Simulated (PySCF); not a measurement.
**Changing the system itself: InGe (quartet)**

Aim: change spin, charge, geometry, field or solvent of InGe (quartet), one at a time, and compare with the base run.

Method: method and basis as typed in the scripts; program: PySCF 2.14.0.

3 further runs of the same task are left out: 2 for a known fault of the program, 1 that didn't finish.

### Step 1. The starting structure

InGe (quartet): 2 atoms, charge 0, spin multiplicity 4.

Bond lengths: In1–Ge2 2.422 Å.

### Step 2. The run that the others are compared with

Contents of input.py:

```python
from pyscf import gto, scf

mol = gto.M(
    atom='In 0 0 0; Ge 0 0 2.422',
    basis='3-21g',
    charge=0,
    spin=3,
    verbose=4,
)
mf = scf.UHF(mol)
mf.kernel()
mf.nuc_grad_method().kernel()
mf.dip_moment()
print('orbital energies (hartree):', [e[max(0, n-3):n+3].round(4) for e, n in zip(mf.mo_energy, mol.nelec)])
```

Command:

```console
> python input.py
```

Its log is not repeated here.

In short: E(SCF) = -7780.047097 Eh, 11 cycles, ⟨S²⟩ = 3.768, μ = 1.74 D, gradient on the second atom -0.0625 Eh/bohr.

No relativity is included for the heavy element. The bond length is a typed value, not an optimised one. The quartet is typed in the script; nothing here shows that it is the ground state.

### Step 3. Electric field 0.001 a.u.

Edit 1 changes electric field: none → 0.001 a.u.; step after the SCF: gradient → analyze.

Contents of input.py:

```python
from pyscf import gto, scf

mol = gto.M(
    atom='In 0 0 0; Ge 0 0 2.422',
    basis='3-21g',
    charge=0,
    spin=3,
    verbose=4,
)
mf = scf.UHF(mol)
field = 0.001  # electric field along z, atomic units
h = mf.get_hcore() + field*mol.intor('int1e_r')[2]
mf.get_hcore = lambda *args: h
e_nuc = mol.energy_nuc() - field*mol.atom_charges() @ mol.atom_coords()[:, 2]
mf.energy_nuc = lambda *args: e_nuc
mf.kernel()
mf.analyze()
print('orbital energies (hartree):', [e[max(0, n-3):n+3].round(4) for e, n in zip(mf.mo_energy, mol.nelec)])
```

Command:

```console
> python input.py
```

The log of the run:

```text
PySCF version 2.14.0

[INPUT] verbose = 4
[INPUT] num. atoms = 2
[INPUT] num. electrons = 81
[INPUT] charge = 0
[INPUT] spin (= nelec alpha-beta = 2S) = 3
[INPUT] symmetry False subgroup None
[INPUT] Mole.unit = angstrom
[INPUT] Symbol           X                Y                Z      unit          X                Y                Z       unit  Magmom
[INPUT]  1 In     0.000000000000   0.000000000000   0.000000000000 AA    0.000000000000   0.000000000000   0.000000000000 Bohr   0.0
[INPUT]  2 Ge     0.000000000000   0.000000000000   2.422000000000 AA    0.000000000000   0.000000000000   4.576916673697 Bohr   0.0

nuclear repulsion = 342.588714584046
number of shells = 23
number of NR pGTOs = 135
number of NR cGTOs = 53
basis = 3-21g
ecp = {}

******** <class 'pyscf.scf.uhf.UHF'> ********
method = UHF
initial guess = minao
damping factor = 0
level_shift factor = 0
DIIS = <class 'pyscf.scf.diis.CDIIS'>
diis_start_cycle = 1
diis_space = 8
diis_damp = 0
SCF conv_tol = 1e-09
SCF conv_tol_grad = None
SCF max_cycles = 50
direct_scf = True
direct_scf_tol = 1e-13
number electrons alpha = 42  beta = 39
Set gradient conv threshold to 3.16228e-05
init E= -7766.25945016039
[... the frontier-level lines of each cycle are left out ...]

cycle= 1 E= -7780.03375912896  delta_E= -13.8  |g|= 0.0955  |ddm|= 1.27
cycle= 2 E= -7780.04315883031  delta_E= -0.0094  |g|= 0.0262  |ddm|= 0.297
cycle= 3 E= -7780.04504619582  delta_E= -0.00189  |g|= 0.013  |ddm|= 0.126
cycle= 4 E= -7780.04571233147  delta_E= -0.000666  |g|= 0.00725  |ddm|= 0.082
cycle= 5 E= -7780.04605520607  delta_E= -0.000343  |g|= 0.00509  |ddm|= 0.0485
cycle= 6 E= -7780.04638314649  delta_E= -0.000328  |g|= 0.00264  |ddm|= 0.0656
cycle= 7 E= -7780.04647648041  delta_E= -9.33e-05  |g|= 0.000936  |ddm|= 0.0492
cycle= 8 E= -7780.04648492083  delta_E= -8.44e-06  |g|= 0.000291  |ddm|= 0.0199
cycle= 9 E= -7780.04648546588  delta_E= -5.45e-07  |g|= 5.58e-05  |ddm|= 0.00542
cycle= 10 E= -7780.04648547766  delta_E= -1.18e-08  |g|= 1.15e-05  |ddm|= 0.000592
cycle= 11 E= -7780.0464854781  delta_E= -4.37e-10  |g|= 2.46e-06  |ddm|= 0.000117
Extra cycle  E= -7780.04648547812  delta_E= -1.91e-11  |g|= 1.16e-06  |ddm|= 1.11e-05
converged SCF energy = -7780.04648547812  <S^2> = 3.7679827  2S+1 = 4.0089813
**** SCF Summaries ****
Total Energy =                       -7780.046485478116665
Nuclear Repulsion Energy =             342.442253250487965
One-electron Energy =               -11463.413221786811846
Two-electron Energy =                 3340.924483058207443
Two-electron Coulomb Energy =         3572.190968045046702
DFT Exchange-Correlation Energy =     -231.266484986839259
**** MO energy ****
                             alpha | beta                alpha | beta
MO #1   energy= -991.685273788626  | -991.684681641444  occ= 1 | 1
MO #2   energy= -402.625007816185  | -402.621151438844  occ= 1 | 1
MO #3   energy= -148.657885566436  | -148.657529344269  occ= 1 | 1
MO #4   energy= -138.088176101833  | -138.087285366494  occ= 1 | 1
MO #5   energy= -138.087879873757  | -138.087285366494  occ= 1 | 1
MO #6   energy= -138.087879873757  | -138.086628102941  occ= 1 | 1
MO #7   energy= -51.8537698994937  | -51.8512562980369  occ= 1 | 1
MO #8   energy= -45.8650887741795  | -45.8599511189433  occ= 1 | 1
MO #9   energy= -45.8647848020793  | -45.8595897279399  occ= 1 | 1
MO #10  energy= -45.8647848020792  | -45.8595897279398  occ= 1 | 1
MO #11  energy= -29.5459357495229  | -29.5452855866966  occ= 1 | 1
MO #12  energy= -25.0843276806183  | -25.0834992742222  occ= 1 | 1
MO #13  energy= -25.0843276806183  | -25.0834992742221  occ= 1 | 1
MO #14  energy= -25.0843145992614  | -25.0816105174542  occ= 1 | 1
MO #15  energy= -17.4848205463241  | -17.4844591682263  occ= 1 | 1
MO #16  energy= -17.4848205463241  | -17.4844591682263  occ= 1 | 1
MO #17  energy= -17.4839534676741  | -17.4829496216215  occ= 1 | 1
MO #18  energy= -17.4839534676741  | -17.4829496216215  occ= 1 | 1
MO #19  energy= -17.4836197202663  | -17.4826852335007  occ= 1 | 1
MO #20  energy= -7.09572339711264  | -7.0870213680167   occ= 1 | 1
MO #21  energy= -5.05065168691027  | -5.03883652592303  occ= 1 | 1
MO #22  energy= -5.04799689236879  | -5.03599862925627  occ= 1 | 1
MO #23  energy= -5.04799689236877  | -5.03599862925626  occ= 1 | 1
MO #24  energy= -4.99873919725592  | -4.99598047739001  occ= 1 | 1
MO #25  energy= -3.46720557273604  | -3.46216330207502  occ= 1 | 1
MO #26  energy= -3.46446921156111  | -3.46216330207498  occ= 1 | 1
MO #27  energy= -3.46446921156108  | -3.46002274800538  occ= 1 | 1
MO #28  energy= -1.49556894612348  | -1.48915207630984  occ= 1 | 1
MO #29  energy= -1.49440893364139  | -1.48779566969258  occ= 1 | 1
MO #30  energy= -1.49440893364138  | -1.48779566969257  occ= 1 | 1
MO #31  energy= -1.49243121767759  | -1.48584031363827  occ= 1 | 1
MO #32  energy= -1.49243121767758  | -1.48584031363825  occ= 1 | 1
MO #33  energy= -1.0993568459121   | -1.0928725502807   occ= 1 | 1
MO #34  energy= -1.09486515678052  | -1.09184254181296  occ= 1 | 1
MO #35  energy= -1.09486515678049  | -1.09184254181295  occ= 1 | 1
MO #36  energy= -1.09362876993855  | -1.08959398232651  occ= 1 | 1
MO #37  energy= -1.09362876993852  | -1.08959398232649  occ= 1 | 1
MO #38  energy= -0.67364237032848  | -0.523480772050548 occ= 1 | 1
MO #39  energy= -0.414295423569929 | -0.304228884123194 occ= 1 | 1
MO #40  energy= -0.280889123800123 | 0.00505586977923251 occ= 1 | 0
MO #41  energy= -0.280889123800116 | 0.00505586977923556 occ= 1 | 0
MO #42  energy= -0.266673016001668 | 0.0233389118620034 occ= 1 | 0
MO #43  energy= 0.0269442119913125 | 0.109148639043854  occ= 0 | 0
MO #44  energy= 0.0269442119913284 | 0.10914863904389   occ= 0 | 0
MO #45  energy= 0.114799982501485  | 0.151265832617155  occ= 0 | 0
MO #46  energy= 0.240238138289607  | 0.265134717450043  occ= 0 | 0
MO #47  energy= 0.304746952063865  | 0.320770922314502  occ= 0 | 0
MO #48  energy= 0.304746952063994  | 0.320770922314606  occ= 0 | 0
MO #49  energy= 0.306079448178296  | 0.358717448579015  occ= 0 | 0
MO #50  energy= 0.450564691817464  | 0.519830115273404  occ= 0 | 0
MO #51  energy= 0.47022349034817   | 0.529154830996991  occ= 0 | 0
MO #52  energy= 0.470223490348213  | 0.529154830997092  occ= 0 | 0
MO #53  energy= 0.569281572505322  | 0.605926415497157  occ= 0 | 0

To work with the spin densities directly, `use mulliken_meta_spin()` only printing them here.

 ** Mulliken spin pop alpha/beta on meta-lowdin orthogonal AOs **
 ** Mulliken Spin Density (per AO)  **
spin_pop of  0 In 1s       -0.00000
spin_pop of  0 In 2s       -0.00000
spin_pop of  0 In 3s       -0.00001
spin_pop of  0 In 4s       -0.00003
spin_pop of  0 In 5s       -0.00940
spin_pop of  0 In 6s        0.00999
spin_pop of  0 In 2px       0.00000
spin_pop of  0 In 2py       0.00000
spin_pop of  0 In 2pz       0.00000
spin_pop of  0 In 3px       0.00000
spin_pop of  0 In 3py       0.00000
spin_pop of  0 In 3pz       0.00001
spin_pop of  0 In 4px       0.00003
spin_pop of  0 In 4py       0.00003
spin_pop of  0 In 4pz       0.00014
spin_pop of  0 In 5px       0.20276
spin_pop of  0 In 5py       0.20276
spin_pop of  0 In 5pz       0.36007
spin_pop of  0 In 6px      -0.00003
spin_pop of  0 In 6py      -0.00003
spin_pop of  0 In 6pz       0.00233
spin_pop of  0 In 3dxy      0.00000
spin_pop of  0 In 3dyz      0.00000
spin_pop of  0 In 3dz^2     0.00000
spin_pop of  0 In 3dxz      0.00000
spin_pop of  0 In 3dx2-y2   -0.00000
spin_pop of  0 In 4dxy      0.00000
spin_pop of  0 In 4dyz      0.00018
spin_pop of  0 In 4dz^2    -0.00035
spin_pop of  0 In 4dxz      0.00018
spin_pop of  0 In 4dx2-y2   -0.00000
spin_pop of  1 Ge 1s        0.00000
spin_pop of  1 Ge 2s       -0.00000
spin_pop of  1 Ge 3s        0.00002
spin_pop of  1 Ge 4s        0.03975
spin_pop of  1 Ge 5s        0.00550
spin_pop of  1 Ge 2px       0.00000
spin_pop of  1 Ge 2py       0.00000
spin_pop of  1 Ge 2pz       0.00000
spin_pop of  1 Ge 3px       0.00004
spin_pop of  1 Ge 3py       0.00004
spin_pop of  1 Ge 3pz       0.00003
spin_pop of  1 Ge 4px       0.79232
spin_pop of  1 Ge 4py       0.79232
spin_pop of  1 Ge 4pz       0.59311
spin_pop of  1 Ge 5px       0.00470
spin_pop of  1 Ge 5py       0.00470
spin_pop of  1 Ge 5pz      -0.00080
spin_pop of  1 Ge 3dxy      0.00000
spin_pop of  1 Ge 3dyz     -0.00001
spin_pop of  1 Ge 3dz^2    -0.00038
spin_pop of  1 Ge 3dxz     -0.00001
spin_pop of  1 Ge 3dx2-y2    0.00000
 ** Mulliken Spin Density (per atom)  **
spin density of  0 In =      0.76865
spin density of  1 Ge =      2.23135
 ** Mulliken pop alpha/beta on meta-lowdin orthogonal AOs **
 ** Mulliken pop       alpha | beta **
pop of  0 In 1s        1.00000 | 1.00000
pop of  0 In 2s        0.99999 | 0.99999
pop of  0 In 3s        0.99994 | 0.99995
pop of  0 In 4s        0.99963 | 0.99967
pop of  0 In 5s        0.83958 | 0.84898
pop of  0 In 6s        0.01635 | 0.00636
pop of  0 In 2px       1.00000 | 1.00000
pop of  0 In 2py       1.00000 | 1.00000
pop of  0 In 2pz       1.00000 | 0.99999
pop of  0 In 3px       0.99996 | 0.99996
pop of  0 In 3py       0.99996 | 0.99996
pop of  0 In 3pz       0.99997 | 0.99996
pop of  0 In 4px       0.99967 | 0.99964
pop of  0 In 4py       0.99967 | 0.99964
pop of  0 In 4pz       0.99980 | 0.99965
pop of  0 In 5px       0.20309 | 0.00033
pop of  0 In 5py       0.20309 | 0.00033
pop of  0 In 5pz       0.55036 | 0.19028
pop of  0 In 6px       0.00026 | 0.00029
pop of  0 In 6py       0.00026 | 0.00029
pop of  0 In 6pz       0.00653 | 0.00420
pop of  0 In 3dxy      1.00000 | 1.00000
pop of  0 In 3dyz      1.00000 | 1.00000
pop of  0 In 3dz^2     0.99997 | 0.99996
pop of  0 In 3dxz      1.00000 | 1.00000
pop of  0 In 3dx2-y2    1.00000 | 1.00000
pop of  0 In 4dxy      1.00000 | 1.00000
pop of  0 In 4dyz      0.99986 | 0.99969
pop of  0 In 4dz^2     0.99876 | 0.99910
pop of  0 In 4dxz      0.99986 | 0.99969
pop of  0 In 4dx2-y2    1.00000 | 1.00000
pop of  1 Ge 1s        1.00000 | 1.00000
pop of  1 Ge 2s        0.99999 | 0.99999
pop of  1 Ge 3s        0.99989 | 0.99987
pop of  1 Ge 4s        0.85076 | 0.81101
pop of  1 Ge 5s        0.00958 | 0.00408
pop of  1 Ge 2px       1.00000 | 0.99999
pop of  1 Ge 2py       1.00000 | 0.99999
pop of  1 Ge 2pz       0.99999 | 0.99999
pop of  1 Ge 3px       0.99995 | 0.99991
pop of  1 Ge 3py       0.99995 | 0.99991
pop of  1 Ge 3pz       0.99994 | 0.99991
pop of  1 Ge 4px       0.79260 | 0.00028
pop of  1 Ge 4py       0.79260 | 0.00028
pop of  1 Ge 4pz       0.72995 | 0.13684
pop of  1 Ge 5px       0.00477 | 0.00007
pop of  1 Ge 5py       0.00477 | 0.00007
pop of  1 Ge 5pz       0.00083 | 0.00163
pop of  1 Ge 3dxy      1.00000 | 1.00000
pop of  1 Ge 3dyz      0.99984 | 0.99985
pop of  1 Ge 3dz^2     0.99821 | 0.99859
pop of  1 Ge 3dxz      0.99984 | 0.99985
pop of  1 Ge 3dx2-y2    1.00000 | 1.00000
In total            42.00000 | 39.00000
 ** Mulliken atomic charges   ( Nelec_alpha | Nelec_beta ) **
charge of  0In =      0.13557  (    24.81654     24.04789 )
charge of  1Ge =     -0.13557  (    17.18346     14.95211 )
Dipole moment(X, Y, Z, Debye): -0.00000,  0.00000, -1.36870
orbital energies (hartree): [array([-0.2809, -0.2809, -0.2667,  0.0269,  0.0269,  0.1148]), array([-1.0896, -0.5235, -0.3042,  0.0051,  0.0051,  0.0233])]
```

Run time: 1.2 s. Hardware: 1 thread, shared host.

Outcome: E(SCF) = -7780.046485 Eh (+0.0166 eV from the base), 11 cycles, ⟨S²⟩ = 3.768, μ = 1.37 D.

### Step 4. Charge +2

Edit 2 changes charge: 0 → 2.

input.py, as its differences from that of step 2:

```diff
@@ -5,3 +5,3 @@
     basis='3-21g',
-    charge=0,
+    charge=2,
     spin=3,
```

Command:

```console
> python input.py
```

The log of the run:

```text
[... 4 set-up lines left out, the same as in an earlier log ...]
[INPUT] num. electrons = 79
[INPUT] charge = 2
[... 28 set-up lines left out, the same as in an earlier log ...]
number electrons alpha = 41  beta = 38
[... 1 set-up line left out, the same as in an earlier log ...]
init E= -7766.25882670574
[... the frontier-level lines of each cycle are left out ...]

cycle= 1 E= -7779.21722313565  delta_E=  -13  |g|= 0.175  |ddm|= 1.32
cycle= 2 E= -7779.26613832674  delta_E= -0.0489  |g|= 0.0447  |ddm|= 0.506
cycle= 3 E= -7779.27023415372  delta_E= -0.0041  |g|= 0.0181  |ddm|= 0.139
cycle= 4 E= -7779.27142747094  delta_E= -0.00119  |g|= 0.0104  |ddm|= 0.0599
cycle= 5 E= -7779.27200280621  delta_E= -0.000575  |g|= 0.00623  |ddm|= 0.0472
cycle= 6 E= -7779.27231232189  delta_E= -0.00031  |g|= 0.00331  |ddm|= 0.0484
cycle= 7 E= -7779.27240778846  delta_E= -9.55e-05  |g|= 0.00114  |ddm|= 0.0338
cycle= 8 E= -7779.27241815267  delta_E= -1.04e-05  |g|= 0.000266  |ddm|= 0.0133
cycle= 9 E= -7779.27241855832  delta_E= -4.06e-07  |g|= 0.000136  |ddm|= 0.00167
cycle= 10 E= -7779.27241870766  delta_E= -1.49e-07  |g|= 4.76e-05  |ddm|= 0.00139
cycle= 11 E= -7779.27241872267  delta_E= -1.5e-08  |g|= 7.06e-06  |ddm|= 0.000494
cycle= 12 E= -7779.27241872279  delta_E= -1.12e-10  |g|= 1.35e-06  |ddm|= 4.08e-05
Extra cycle  E= -7779.27241872279  delta_E=    0  |g|= 6.38e-07  |ddm|= 4.18e-06
converged SCF energy = -7779.27241872279  <S^2> = 3.7967306  2S+1 = 4.0232974

******** <class 'pyscf.grad.uhf.Gradients'> for <class 'pyscf.scf.uhf.UHF'> ********
unit = Eh/Bohr
--------------- UHF gradients ---------------
         x                y                z
0 In    -0.0000000000     0.0000000000     0.0375706529
1 Ge     0.0000000000    -0.0000000000    -0.0375706529
----------------------------------------------

WARN: System has nonzero charge 2; the dipole moment is origin-dependent.
Location of origin: [0. 0. 0.]

Dipole moment(X, Y, Z, Debye):  0.00000, -0.00000,  6.59176
orbital energies (hartree): [array([-0.8489, -0.7149, -0.7149, -0.4765, -0.3845, -0.3845]), array([-1.6193, -1.6193, -0.9609, -0.505 , -0.3835, -0.3835])]
```

Wall time 2.9 s (1 thread, shared host).

This run: E(SCF) = -7779.272419 Eh (+21.0801 eV from the base), 12 cycles, ⟨S²⟩ = 3.797, gradient on the second atom -0.0376 Eh/bohr.

The dipole of an ion depends on the origin.

### Step 5. Bond 1.938 Å

Edit 3 changes bond length: 2.422 Å → 1.938 Å.

input.py, as its differences from that of step 2:

```diff
@@ -3,3 +3,3 @@
 mol = gto.M(
-    atom='In 0 0 0; Ge 0 0 2.422',
+    atom='In 0 0 0; Ge 0 0 1.938',
     basis='3-21g',
```

Command:

```console
> python input.py
```

The log of the run:

```text
[... 11 set-up lines left out, the same as in an earlier log ...]
[INPUT]  2 Ge     0.000000000000   0.000000000000   1.938000000000 AA    0.000000000000   0.000000000000   3.662289229407 Bohr   0.0
[... 1 set-up line left out, the same as in an earlier log ...]
nuclear repulsion = 428.147506048793
[... 22 set-up lines left out, the same as in an earlier log ...]
init E= -7766.95171726347
[... the frontier-level lines of each cycle are left out ...]

cycle= 1 E= -7779.86580036795  delta_E= -12.9  |g|= 0.104  |ddm|= 1.56
cycle= 2 E= -7779.87656486449  delta_E= -0.0108  |g|= 0.0242  |ddm|= 0.412
cycle= 3 E= -7779.87767188931  delta_E= -0.00111  |g|= 0.0082  |ddm|= 0.15
cycle= 4 E= -7779.87781170722  delta_E= -0.00014  |g|= 0.00259  |ddm|= 0.0747
cycle= 5 E= -7779.87783081166  delta_E= -1.91e-05  |g|= 0.0011  |ddm|= 0.0218
cycle= 6 E= -7779.87783738853  delta_E= -6.58e-06  |g|= 0.000582  |ddm|= 0.0143
cycle= 7 E= -7779.87784002457  delta_E= -2.64e-06  |g|= 0.000457  |ddm|= 0.00515
cycle= 8 E= -7779.87784347239  delta_E= -3.45e-06  |g|= 0.000278  |ddm|= 0.00917
cycle= 9 E= -7779.87784512457  delta_E= -1.65e-06  |g|= 6.02e-05  |ddm|= 0.0115
cycle= 10 E= -7779.87784516496  delta_E= -4.04e-08  |g|= 1.35e-05  |ddm|= 0.00204
cycle= 11 E= -7779.87784516595  delta_E= -9.95e-10  |g|= 3.37e-06  |ddm|= 0.000286
Extra cycle  E= -7779.877845166  delta_E= -4.73e-11  |g|= 1.71e-06  |ddm|= 2.41e-05
converged SCF energy = -7779.877845166  <S^2> = 3.7605486  2S+1 = 4.0052708

******** <class 'pyscf.grad.uhf.Gradients'> for <class 'pyscf.scf.uhf.UHF'> ********
unit = Eh/Bohr
--------------- UHF gradients ---------------
         x                y                z
0 In    -0.0000000000    -0.0000000000     0.3894806963
1 Ge     0.0000000000     0.0000000000    -0.3894806963
----------------------------------------------
Dipole moment(X, Y, Z, Debye): -0.00000,  0.00000, -0.94545
orbital energies (hartree): [array([-0.3204, -0.3204, -0.2575,  0.0454,  0.0454,  0.1171]), array([-1.1094, -0.5859, -0.278 , -0.0112, -0.0112,  0.0286])]
```

Wall time 3.1 s (1 thread, shared host).

Outcome: E(SCF) = -7779.877845 Eh (+4.6056 eV from the base), 11 cycles, ⟨S²⟩ = 3.761, μ = 0.95 D, gradient on the second atom -0.3895 Eh/bohr.

(Part 1 of 2 ends here.)
